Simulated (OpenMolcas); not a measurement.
**A OpenMolcas job on C6H5NiO (NiCp(CO))**

Aim: the excited states of C6H5NiO (NiCp(CO)).

The results are computed with OpenMolcas 26.06.

## 1. Starting point

C6H5NiO has 13 atoms, charge 0, and is taken as a doublet. As SMILES, `[O+]#[C-]->[Ni+]1234<-[cH]5[cH]->1[cH]->2[cH-]->3[cH]->45`. The shape comes from GFN2-xTB, which is rough for such elements, and wasn't checked as a minimum. This is one conformer, not always the lowest.

Bond lengths: Ni1–C2 2.136 Å, C2–C3 1.433 Å, C3–C4 1.404 Å, Ni1–C5 2.169 Å, C4–C5 1.443 Å, C2–C6 1.416 Å, C5–C6 1.416 Å, Ni1–C12 1.762 Å, C12–O13 1.144 Å, C2–H7 1.081 Å, C3–H8 1.079 Å, C4–H9 1.078 Å, C5–H10 1.079 Å, C6–H11 1.078 Å. Some angles: Ni1–C2–C3 71.8°, Ni1–C2–C6 72.4°, C3–C2–C6 108.7°, C2–Ni1–C5 64.1°, C2–Ni1–C12 170.1°, C5–Ni1–C12 120.9°, C2–C3–C4 107.8°, C3–C4–C5 107.8°, Ni1–C5–C4 71.2°, Ni1–C5–C6 71.3°.

## 2. The input as written

The input, struct.xyz:

```xyz
13

Ni     0.290030     0.156610    -1.077310
C      1.036230     0.687420     0.852930
C      1.017940    -0.741840     0.758360
C     -0.314140    -1.143070     0.571020
C     -1.134320     0.044500     0.554640
C     -0.293910     1.165140     0.760810
H      1.900390     1.281120     1.114240
H      1.858480    -1.391180     0.947790
H     -0.688280    -2.153920     0.589260
H     -2.212890     0.052340     0.557360
H     -0.620780     2.174780     0.950870
C     -0.236550    -0.003570    -2.751330
O     -0.602210    -0.128320    -3.828630
```

The input, step10.inp:

```
&GATEWAY
  Coord = struct.xyz
  Basis = ANO-RCC-VDZ
  Group = NoSym
  RICD

&SEWARD

&RASSCF
  FileOrb = $CurrDir/step2.RasOrb
  Spin = 2
  Nactel = 9 0 0
  Inactive = 34
  Ras2 = 5
  CIRoot = 5 5 1
  OrbListing = Nothing
  OrbAppear = Compact

&CASPT2
  Multistate = all
```

The run is started by

```console
$ export MOLCAS_MEM=2
$ pymolcas step10.inp > step10.log
```

The log of the run:

```text
--- Start Module: gateway ---

                                              &GATEWAY

                       available to each process: 2.0 MB of memory, 1 thread

---------------------------------------------------------------------------------------------
  Nr.	 Label		Type		Offset		Length	   Atime	  Address
---------------------------------------------------------------------------------------------
  1	FILETABL    	CHAR	-69634417353480	       26929           5	[0xaaaabb187060]
  2	DBSC        	CHAR	    -272929624	     1456001          58	[0xe9ffb189c010]
---------------------------------------------------------------------------------------------
Maximal available memory for Molcas = 517070
 ?mma_allo_?D: error: out-of-memory
 label: Shells
  available (kB):          517
  required  (kB):          792

--- Stop Module: gateway /rc=-6 ---

.########################.
.# Non-zero return code #.
.########################.

    Timing: Wall=0.04 User=0.02 System=0.02
```

Run time: 0.22 s. Hardware: 1 thread of Arm Neoverse V2, shared host.

## 3. Diagnosis

The program stopped with an error.

The log says `?mma_allo_?D: error: out-of-memory`. What is wrong: too little memory is allowed.
